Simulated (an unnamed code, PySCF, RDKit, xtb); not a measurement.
**MoNH3S2O: ranking a sample of isomers**

A sample of isomers of MoNH3S2O is drawn. Aim: find which of them has the lowest free energy at 298.15 K, then its properties. The sample is small against all isomers, and the most stable one of this formula need not be in it. One structure proposed beforehand is put among the starts (marked given), to see whether the search confirms or beats it.

Plan: many cheap relaxations first (GFN2-xTB), then density-functional screening, relaxation at PBE0-D4/def2-SVP, vibrations and a final energy. The numbers are computed, not measured.

1 further run of the same task is left out (set aside as unsound or not needed).

## Step 1: Possible bonding patterns

Isomers were drawn by moving bonds and hydrogen atoms under normal valences; this is a sample, not all of them. O–O, O–halogen and N–halogen bonds and N–N–N chains are not drawn. That gives 1 candidate.

| label | SMILES | spin |
| --- | --- | --- |
| c491 | [NH2][Mo]([OH])(=[S])=[S] | singlet |

Candidates are built by distance geometry, with a force field where one applies, in up to four conformers (letters a to d). 6 more come from a given structure, shaken or with two atoms exchanged.

## Step 2: Cheap relaxation of all starts

All 8 starts are relaxed the same way. One of them, c651 (given structure shaken), in full:

Contents of start.xyz:

```xyz
8
c651
Mo     0.260218    -1.071432     0.091992
N     -1.009657     0.740428     0.295840
O      1.181132    -1.262250     1.118847
S     -0.279214    -1.687201    -1.641131
S      1.504661     1.732031    -1.137919
H     -0.635279     1.199656     0.925215
H     -1.057147     1.104329    -0.274346
H      0.796643    -1.213525     2.024232
```

The run is started by

```bash
$ xtb start.xyz --gfn 2 --opt --uhf 2
```

Log (excerpt; [...] marks lines left out):

```text
* xtb version 6.7.1
[...]
          :  # basis functions                  41          :
[...]
          :  # electrons                        32          :
[...]
          :  Hamiltonian                  GFN2-xTB          :
[...]
          :  net charge                          0          :
          :  unpaired electrons                  2          :
[...]
   *** convergence criteria satisfied after 22 iterations ***
[...]
   *** GEOMETRY OPTIMIZATION CONVERGED AFTER 33 ITERATIONS ***
[...]
   *** convergence criteria satisfied after 3 iterations ***
[...]
         ::                     SUMMARY                     ::
         :::::::::::::::::::::::::::::::::::::::::::::::::::::
         :: total energy             -17.119148604518 Eh    ::
         :: gradient norm              0.000492438505 Eh/a0 ::
         :: HOMO-LUMO gap              1.263461004641 eV    ::
         ::.................................................::
         :: SCC energy               -17.207510429661 Eh    ::
         :: -> isotropic ES            0.068403166190 Eh    ::
         :: -> anisotropic ES         -0.000195997828 Eh    ::
         :: -> anisotropic XC          0.002956201293 Eh    ::
         :: -> dispersion             -0.007452213329 Eh    ::
         :: repulsion energy           0.088361825143 Eh    ::
         :: add. restraining           0.000000000000 Eh    ::
         :: total charge               0.000000000000 e     ::
         :::::::::::::::::::::::::::::::::::::::::::::::::::::
[...]
        17        1.0000           -0.3317522              -9.0274 (HOMO)
        18                         -0.2853209              -7.7640 (LUMO)
[...]
          | TOTAL ENERGY              -17.119148604518 Eh   |
          | GRADIENT NORM               0.000492438505 Eh/α |
          | HOMO-LUMO GAP               1.263461004641 eV   |
           -------------------------------------------------
[...]
```

## Step 3: What the search left

8 of the 8 relaxations converged; 2 ended on a minimum already found. 6 distinct structures remain:

| label | start | SMILES after | spin | energy (kcal/mol) |
| --- | --- | --- | --- | --- |
| c100 | altered | [NH2][S]([OH])[Mo][S] ‡ | singlet | 0.0 |
| c491a | given | [NH2][Mo]([OH])(=[S])=[S] | singlet | 41.4 |
| c794 | altered | [NH2][MoH]1([S])[O][S]1 ‡ | singlet | 44.5 |
| c579 | altered | [NH][Mo]([OH])([S])[SH] ‡ | singlet | 57.5 |
| c122 | altered | [NH][Mo]([OH2])([S])[S] ‡ | singlet | 85.7 |
| c651 | altered | [NH2][Mo]([OH])(=[S])=[S] | triplet | 86.6 |

‡ marks the bonded skeleton alone, with all bonds drawn single: no Lewis structure was assigned that passes a check against the bond lengths.

GFN2-xTB has no spin polarisation, so it can't rank spin states and is rough for open shells.

## Step 4: Second filter: single points

A choice of the minima (the low ones first, few conformers of a pattern, up to a cap) and the lowest that fell apart get a single point at r2SCAN-D4/def2-SVP on the tight-binding geometry, and one at HF/STO-3G for comparison. The lowest singlets are also tried as triplets at the same geometry (label ending in t). The first, c491a:

Contents of input.yaml:

```yaml
crystal:
  periodic: [false, false, false]
  atoms:
    - symbol: Mo
      position_ang: [0.344100, -0.221220, -0.334793]
    - symbol: "N"
      position_ang: [-1.008775, 0.997923, 0.204914]
    - symbol: O
      position_ang: [0.910576, -1.373454, 0.884560]
    - symbol: S
      position_ang: [-0.494460, -1.236621, -2.033873]
    - symbol: S
      position_ang: [1.950947, 1.028433, -1.027535]
    - symbol: H
      position_ang: [-0.860746, 1.922428, 0.614818]
    - symbol: H
      position_ang: [-2.017236, 0.845313, 0.137460]
    - symbol: H
      position_ang: [1.267694, -2.020003, 1.498649]
basis:
  gaussian: {orbitals: def2-SVP}
magnetization: {spin_polarized: false, initial_magnetization: 0}
hamiltonian: {xc: {name: r2SCAN}, dispersion: d4}
scf: {lower_state_search: "off"}
output: {orbitals: {seedname: orbitals}}
```

The run is started by

```bash
$ dft run input.yaml --threads 2 --pin off --max-ram 5220MiB --events-out events.jsonl --progress --plain --runs-dir runs
```

Log (excerpt; [...] marks lines left out):

```text
Warning: RAYON_NUM_THREADS=2 ignored (pool sized by the plan → 2); use --threads N
Functional definition: r2SCAN
  name "r2SCAN"
[...]
1202 factors; their error is unknown
[...]
mean field -27105.12953008 eV, -996.0951377137 hartree, gradient 5.0e-6 eV, S^2 0.000000; 0 other end points of the search recorded, 0 dependent functions left out
reference -27105.12955428 eV, -996.0951386032 hartree; 32, 32 occupied and 78, 78 virtual orbitals, 1202 factors
Total energy: -27105.19615941 eV, -996.0975862963 hartree
Checks for a lower state left out: stability, starts, cluster_reference, orbital_swaps, neighbouring_geometries, increment
```

It took 1.8 s on 2 threads of Intel Xeon Platinum 8488C (Sapphire Rapids), shared host.

Relative energies in kcal/mol, each column from its lowest structure that stays in one piece:

| label | SMILES | spin | GFN2-xTB | HF/STO-3G | r2SCAN-D4/def2-SVP |
| --- | --- | --- | --- | --- | --- |
| c491a | [NH2][Mo]([OH])(=[S])=[S] | singlet | 41.4 | 0.0 | 0.0 |
| c579 | [NH][Mo]([OH])([S])[SH] ‡ | singlet | 57.5 | 6.0 | 19.4 |
| c491at | [NH2][Mo]([OH])(=[S])=[S] | triplet | – | – | 49.8 |
| c794 | [NH2][MoH]1([S])[O][S]1 ‡ | singlet | 44.5 | 32.0 | 56.4 |
| c579t | [NH][Mo]([OH])([S])[SH] ‡ | triplet | – | – | 74.3 |
| c794t | [NH2][MoH]1([S])[O][S]1 ‡ | triplet | – | – | 99.2 |
| c100 | [NH2][S]([OH])[Mo][S] ‡ | singlet | 0.0 | 271.5 | 209.9 |

‡ marks the bonded skeleton alone, with all bonds drawn single: no Lewis structure was assigned that passes a check against the bond lengths.

## Step 5: Refinement at PBE0-D4/def2-SVP

3 candidates are relaxed at PBE0-D4/def2-SVP (chosen among the lowest in one piece, with other spins of them). The first, c491a:

Contents of input.yaml:

```yaml
crystal:
  periodic: [false, false, false]
  atoms:
    - {symbol: Mo, position_ang: [0.344100, -0.221220, -0.334793]}
    - {symbol: "N", position_ang: [-1.008775, 0.997923, 0.204914]}
    - {symbol: O, position_ang: [0.910576, -1.373454, 0.884560]}
    - {symbol: S, position_ang: [-0.494460, -1.236621, -2.033873]}
    - {symbol: S, position_ang: [1.950947, 1.028433, -1.027535]}
    - {symbol: H, position_ang: [-0.860746, 1.922428, 0.614818]}
    - {symbol: H, position_ang: [-2.017236, 0.845313, 0.137460]}
    - {symbol: H, position_ang: [1.267694, -2.020003, 1.498649]}
basis:
  gaussian:
    orbitals: def2-SVP
hamiltonian:
  xc: pbe0
  dispersion: d4
scf:
  lower_state_search: "off"
relax:
  f_tol: 0.003
```

The run is started by

```bash
$ dft run input.yaml --threads 2 --pin off --max-ram 5220MiB --events-out events.jsonl --progress --plain --runs-dir runs
```

Log:

```text
Warning: RAYON_NUM_THREADS=2 ignored (pool sized by the plan → 2); use --threads N
The last accepted step is kept in runs//last_step.txt (removed where the run ends without a failure and the disk answers)
Functional definition: PBE0
  name "PBE0"
  parameter a = 0.25
  parameter kappa = 0.804
  parameter beta = 0.06672455060314922
  exchange = (1 - a)*pbe_x(kappa = kappa, mu = beta*pi^2/3) + a*exact_x
  correlation = pbe_c(beta = beta)
these checks for a lower state are left out or cut short: stability, starts, cluster_reference, orbital_swaps, neighbouring_geometries, increment
1173 factors; integrals over basis functions are off by at most 4.4e-4 eV
mean field evaluation 1: about -27086.4389 eV, gradient 6.7e1 eV
mean field evaluation 2: about -27053.1175 eV, gradient 1.4e2 eV
mean field evaluation 4: about -27091.9646 eV, gradient 3.5e1 eV
mean field evaluation 8: about -27094.8890 eV, gradient 6.4e-1 eV
mean field evaluation 16: about -27094.8899 eV, gradient 1.7e-4 eV
mean field -27094.88993750 eV, -995.7188396272 hartree, gradient 7.3e-6 eV, S^2 0.000000; 0 other end points of the search recorded, 0 dependent functions left out
the calculation of the forces begins
reference -27094.88998964 eV, -995.7188415433 hartree; 32, 32 occupied and 78, 78 virtual orbitals, 1173 factors
relax step   1: F+E_penalty+E_count = -27095.13969301 eV  Δ(F+E_penalty+E_count) = +0.000e0 eV  max|allowed force component| = 3.373e0 eV/Å  Δτ_max = 0.0000 Å  (17 SCF iters, accepted)
these checks for a lower state are left out or cut short: stability, starts, cluster_reference, orbital_swaps, neighbouring_geometries, increment
1173 factors; integrals over basis functions are off by at most 4.3e-4 eV
mean field -27095.02279387 eV, -995.7237220087 hartree, gradient 2.5e-6 eV, S^2 0.000000; 0 other end points of the search recorded, 0 dependent functions left out
the calculation of the forces begins
reference -27095.02284602 eV, -995.7237239252 hartree; 32, 32 occupied and 78, 78 virtual orbitals, 1173 factors
relax step   2: F+E_penalty+E_count = -27095.27251740 eV  Δ(F+E_penalty+E_count) = -1.328e-1 eV  max|allowed force component| = 4.642e-1 eV/Å  Δτ_max = 0.0940 Å  (27 SCF iters, accepted)
these checks for a lower state are left out or cut short: stability, starts, cluster_reference, orbital_swaps, neighbouring_geometries, increment
1173 factors; integrals over basis functions are off by at most 4.2e-4 eV
mean field evaluation 32: about -27095.0424 eV, gradient 2.3e-1 eV
mean field -27095.04264790 eV, -995.7244516307 hartree, gradient 3.4e-6 eV, S^2 0.000000; 0 other end points of the search recorded, 0 dependent functions left out
the calculation of the forces begins
reference -27095.04270017 eV, -995.7244535516 hartree; 32, 32 occupied and 78, 78 virtual orbitals, 1173 factors
relax step   3: F+E_penalty+E_count = -27095.29179469 eV  Δ(F+E_penalty+E_count) = -1.928e-2 eV  max|allowed force component| = 1.506e-1 eV/Å  Δτ_max = 0.0445 Å  (23 SCF iters, accepted)
[... from here on, the SCF cycles and remarks between the steps are left out ...]
relax step   4: F+E_penalty+E_count = -27095.29848126 eV  Δ(F+E_penalty+E_count) = -6.687e-3 eV  max|allowed force component| = 1.924e-1 eV/Å  Δτ_max = 0.0482 Å  (24 SCF iters, accepted)
relax step   5: F+E_penalty+E_count = -27095.30835499 eV  Δ(F+E_penalty+E_count) = -9.874e-3 eV  max|allowed force component| = 2.498e-1 eV/Å  Δτ_max = 0.0487 Å  (24 SCF iters, accepted)
relax step   6: F+E_penalty+E_count = -27095.22023276 eV  Δ(F+E_penalty+E_count) = +8.812e-2 eV  max|allowed force component| = 2.341e0 eV/Å  Δτ_max = 0.1950 Å  (24 SCF iters, rejected (line search))
relax step   7: F+E_penalty+E_count = -27095.34313942 eV  Δ(F+E_penalty+E_count) = -3.478e-2 eV  max|allowed force component| = 3.645e-1 eV/Å  Δτ_max = 0.0974 Å  (24 SCF iters, accepted)
relax step   8: F+E_penalty+E_count = -27095.36366978 eV  Δ(F+E_penalty+E_count) = -2.053e-2 eV  max|allowed force component| = 9.325e-1 eV/Å  Δτ_max = 0.0976 Å  (25 SCF iters, accepted)
relax step   9: F+E_penalty+E_count = -27095.40076850 eV  Δ(F+E_penalty+E_count) = -3.710e-2 eV  max|allowed force component| = 3.850e-1 eV/Å  Δτ_max = 0.1500 Å  (24 SCF iters, accepted)
relax step  10: F+E_penalty+E_count = -27095.40927343 eV  Δ(F+E_penalty+E_count) = -8.505e-3 eV  max|allowed force component| = 1.668e-1 eV/Å  Δτ_max = 0.0421 Å  (24 SCF iters, accepted)
relax step  11: F+E_penalty+E_count = -27095.41022014 eV  Δ(F+E_penalty+E_count) = -9.467e-4 eV  max|allowed force component| = 4.891e-2 eV/Å  Δτ_max = 0.0203 Å  (25 SCF iters, accepted)
relax step  12: F+E_penalty+E_count = -27095.41035380 eV  Δ(F+E_penalty+E_count) = -1.337e-4 eV  max|allowed force component| = 7.212e-2 eV/Å  Δτ_max = 0.0091 Å  (25 SCF iters, accepted)
these checks for a lower state are left out or cut short: stability, starts, cluster_reference, orbital_swaps, neighbouring_geometries, increment
1173 factors; integrals over basis functions are off by at most 4.2e-4 eV
mean field -27095.16155171 eV, -995.7288212651 hartree, gradient 2.3e-6 eV, S^2 0.000000; 0 other end points of the search recorded, 0 dependent functions left out
the calculation of the forces begins
reference -27095.16160486 eV, -995.7288232184 hartree; 32, 32 occupied and 78, 78 virtual orbitals, 1173 factors
relax step  13: F+E_penalty+E_count = -27095.41049100 eV  Δ(F+E_penalty+E_count) = -1.372e-4 eV  max|allowed force component| = 2.662e-3 eV/Å  Δτ_max = 0.0023 Å  (18 SCF iters, accepted)
Total energy: -27095.41054415 eV, -995.7379715685 hartree
Atom 0 at     0.306832    -0.189517    -0.320949 Å, force    -0.002218     0.001123     0.000284 eV/Å
Atom 1 at    -1.046794     1.016890     0.249459 Å, force     0.002047    -0.001708    -0.001921 eV/Å
Atom 2 at     0.744556    -1.301172     1.108476 Å, force     0.000679    -0.001130     0.000625 eV/Å
Atom 3 at    -0.431730    -1.333119    -1.932589 Å, force    -0.000972    -0.000195     0.000037 eV/Å
Atom 4 at     1.998210     0.915749    -0.927277 Å, force     0.001390     0.000948     0.000269 eV/Å
Atom 5 at    -0.856483     1.959518     0.580535 Å, force     0.001063     0.002510     0.000966 eV/Å
Atom 6 at    -2.039370     0.866696     0.086453 Å, force    -0.002662    -0.001069    -0.000522 eV/Å
Atom 7 at     1.416879    -1.992246     1.100093 Å, force     0.000673    -0.000479     0.000262 eV/Å
Dipole moment:    -0.280626     0.133858     0.405741 e Å
Checks for a lower state left out: stability, starts, cluster_reference, orbital_swaps, neighbouring_geometries, increment
```

It took 30 s on 2 threads of Intel Xeon Platinum 8488C (Sapphire Rapids), shared host.

Energy change by step (eV): 0.0000, -0.1328, -0.1521, -0.1588, -0.1687, -0.0805, -0.2034, -0.2240, -0.2611, -0.2696, -0.2705, -0.2707, -0.2708.

After the run. Bond lengths: Mo1–N2 1.901 Å, Mo1–O3 1.863 Å, Mo1–S4 2.110 Å, Mo1–S5 2.110 Å, N2–H6 1.017 Å, N2–H7 1.017 Å, O3–H8 0.964 Å. Angles: N2–Mo1–O3 108.4°, N2–Mo1–S4 108.9°, N2–Mo1–S5 108.9°, O3–Mo1–S4 110.2°, O3–Mo1–S5 110.2°, S4–Mo1–S5 110.2°, Mo1–N2–H6 123.6°, Mo1–N2–H7 123.6°, Mo1–O3–H8 125.8°, H6–N2–H7 111.8°.

## Step 6: Ranking at PBE0-D4/def2-SVP

| label | spin | r2SCAN-D4/def2-SVP (kcal/mol) | PBE0-D4/def2-SVP, relaxed (kcal/mol) | time |
| --- | --- | --- | --- | --- |
| c491a | singlet | 0.0 | 0.0 | 30 s |
| c579 | singlet | 19.4 | 14.9 | 36 s |
| c491at | triplet | 49.8 | 35.0 | 2.6 min |

c491a: Bond lengths: Mo1–N2 1.901 Å, Mo1–O3 1.863 Å, Mo1–S4 2.110 Å, Mo1–S5 2.110 Å, N2–H6 1.017 Å, N2–H7 1.017 Å, O3–H8 0.964 Å. Angles: N2–Mo1–O3 108.4°, N2–Mo1–S4 108.9°, N2–Mo1–S5 108.9°, O3–Mo1–S4 110.2°, O3–Mo1–S5 110.2°, S4–Mo1–S5 110.2°, Mo1–N2–H6 123.6°, Mo1–N2–H7 123.6°, Mo1–O3–H8 125.8°, H6–N2–H7 111.8°.

c579: Bond lengths: Mo1–N2 1.712 Å, Mo1–O3 1.867 Å, Mo1–S4 2.111 Å, Mo1–S5 2.336 Å, N2–H6 1.020 Å, S5–H7 1.353 Å, O3–H8 0.964 Å. Angles: N2–Mo1–O3 109.8°, N2–Mo1–S4 110.5°, N2–Mo1–S5 106.1°, O3–Mo1–S4 111.6°, O3–Mo1–S5 112.8°, S4–Mo1–S5 105.9°, Mo1–N2–H6 152.1°, Mo1–O3–H8 123.7°, Mo1–S5–H7 95.4°.

c491at: Bond lengths: Mo1–N2 1.906 Å, Mo1–O3 1.857 Å, Mo1–S4 2.193 Å, Mo1–S5 2.193 Å, N2–H6 1.019 Å, N2–H7 1.018 Å, O3–H8 0.967 Å. Angles: N2–Mo1–O3 117.8°, N2–Mo1–S4 110.8°, N2–Mo1–S5 110.8°, O3–Mo1–S4 113.1°, O3–Mo1–S5 113.1°, S4–Mo1–S5 87.3°, Mo1–N2–H6 123.1°, Mo1–N2–H7 125.5°, Mo1–O3–H8 122.9°, H6–N2–H7 111.4°.

## Step 7: Harmonic analysis of the finalists

The lowest few in one piece go on as finalists. Harmonic vibrations at PBE0-D4/def2-SVP test each finalist and give the zero-point energy and the thermal terms. The first, c491a:

Contents of input.yaml:

```yaml
crystal:
  periodic: [false, false, false]
  atoms:
    - {symbol: Mo, position_ang: [0.306832, -0.189517, -0.320949]}
    - {symbol: N, position_ang: [-1.046794, 1.016890, 0.249459]}
    - {symbol: O, position_ang: [0.744556, -1.301172, 1.108476]}
    - {symbol: S, position_ang: [-0.431730, -1.333119, -1.932589]}
    - {symbol: S, position_ang: [1.998210, 0.915749, -0.927277]}
    - {symbol: H, position_ang: [-0.856483, 1.959518, 0.580535]}
    - {symbol: H, position_ang: [-2.039370, 0.866696, 0.086453]}
    - {symbol: H, position_ang: [1.416879, -1.992246, 1.100093]}
basis:
  gaussian:
    orbitals: def2-SVP
scf:
  lower_state_search: off
phonons: {}
hamiltonian:
  xc: pbe0
  dispersion: d4
```

The run is started by

```bash
$ dft run input.yaml --threads 2 --pin off --max-ram 5220MiB --events-out events.jsonl --progress --plain --runs-dir runs
```

Log (excerpt; [...] marks lines left out):

```text
Warning: RAYON_NUM_THREADS=2 ignored (pool sized by the plan → 2); use --threads N
[... 2 set-up lines as earlier in the session ...]
[...]
1174 factors; integrals over basis functions are off by at most 4.1e-4 eV
[...]
mean field -27095.16155876 eV, -995.7288215242 hartree, gradient 5.8e-6 eV, S^2 0.000000; 0 other end points of the search recorded, 0 dependent functions left out
[...]
reference -27095.16161178 eV, -995.7288234729 hartree; 32, 32 occupied and 78, 78 virtual orbitals, 1174 factors
[...]
WARN: phonons: modes at or below zero, which the zero-point energy, F, S and C_V leave out: 1, the lowest at -56.79 cm⁻¹. A minimum has none, and a first-order saddle one
[...]
Atom 5 at    -0.856483     1.959518     0.580535 Å, force     0.001107     0.002527     0.000935 eV/Å
Atom 6 at    -2.039370     0.866696     0.086453 Å, force    -0.002633    -0.001084    -0.000559 eV/Å
Atom 7 at     1.416879    -1.992246     1.100093 Å, force     0.000673    -0.000469     0.000254 eV/Å
Dipole moment:    -0.280626     0.133857     0.405742 e Å
Vibrations: -56.79 177.32 187.85 206.78 218.63 220.37 338.67 504.72 545.92 568.90 577.39 666.83 725.88 750.48 1490.65 3572.67 3683.40 3901.60 cm⁻¹, zero-point energy 1.136815 eV
Checks for a lower state left out: stability, starts, cluster_reference, orbital_swaps, neighbouring_geometries, increment
```

Wall time 2.2 min (2 threads of Intel Xeon Platinum 8488C (Sapphire Rapids), shared host).

## Step 8: c491a is a saddle point: moving off it

The lowest mode of c491a is imaginary, 57i cm⁻¹. The structure is pushed 0.25 Å along it and relaxed again.

Contents of input.yaml:

```yaml
crystal:
  periodic: [false, false, false]
  atoms:
    - {symbol: Mo, position_ang: [0.306600, -0.198600, -0.319844]}
    - {symbol: N, position_ang: [-1.038769, 1.019822, 0.247095]}
    - {symbol: O, position_ang: [0.748939, -1.293194, 1.104039]}
    - {symbol: S, position_ang: [-0.429770, -1.341349, -1.938553]}
    - {symbol: S, position_ang: [1.994991, 0.916200, -0.922922]}
    - {symbol: H, position_ang: [-0.848847, 1.975073, 0.545652]}
    - {symbol: H, position_ang: [-2.034527, 0.855967, 0.124617]}
    - {symbol: H, position_ang: [1.249568, -2.157363, 1.023311]}
basis:
  gaussian: {orbitals: def2-SVP}
hamiltonian: {xc: pbe0, dispersion: d4}
scf: {lower_state_search: off}
relax: {f_tol: 0.003}
```

The run is started by

```bash
$ dft run input.yaml --threads 2 --pin off --max-ram 5220MiB --events-out events.jsonl --progress --plain --runs-dir runs
```

Log (excerpt; [...] marks lines left out):

```text
Warning: RAYON_NUM_THREADS=2 ignored (pool sized by the plan → 2); use --threads N
[...]
[... 2 set-up lines as earlier in the session ...]
[...]
1174 factors; integrals over basis functions are off by at most 4.2e-4 eV
[...]
mean field -27095.12399620 eV, -995.7274411257 hartree, gradient 5.5e-6 eV, S^2 0.000000; 0 other end points of the search recorded, 0 dependent functions left out
[...]
Atom 4 at     1.979466     1.081334    -1.043164 Å, force    -0.000215    -0.000001     0.000150 eV/Å
Atom 5 at    -0.850756     1.892464     0.615450 Å, force     0.000521    -0.000354    -0.000133 eV/Å
Atom 6 at    -1.979997     0.727190     0.164511 Å, force    -0.000083    -0.000562    -0.000271 eV/Å
Atom 7 at     0.697536    -2.125768     1.176993 Å, force    -0.000005     0.000769    -0.000583 eV/Å
Dipole moment:    -0.596535     0.009968     0.481902 e Å
Checks for a lower state left out: stability, starts, cluster_reference, orbital_swaps, neighbouring_geometries, increment
```

Run time: 58 s. Hardware: 2 threads of Intel Xeon Platinum 8488C (Sapphire Rapids), shared host.

The energy changes by -0.49 kcal/mol.

## Step 9: Thermal terms of the finalists

At 298.15 K and 1 atm, ideal gas, rigid rotor and harmonic oscillator:

| label | SMILES | spin | point group | lowest mode (cm⁻¹) | zero-point (kcal/mol) | G − E (kcal/mol) |
| --- | --- | --- | --- | --- | --- | --- |
| c491a | [NH2][Mo]([OH])(=[S])=[S] | singlet | C1 | 172 | 26.6 | 5.7 |
| c579 | [NH][Mo]([OH])([S])[SH] ‡ | singlet | C1 | 126 | 24.3 | 3.3 |
| c491at | [NH2][Mo]([OH])(=[S])=[S] | triplet | Cs | 137 | 25.9 | 4.2 |

Chiral structures get −RT ln 2 for their mirror image.

‡ marks the bonded skeleton alone, with all bonds drawn single: no Lewis structure was assigned that passes a check against the bond lengths.

(Continued in part 2 of 2.)
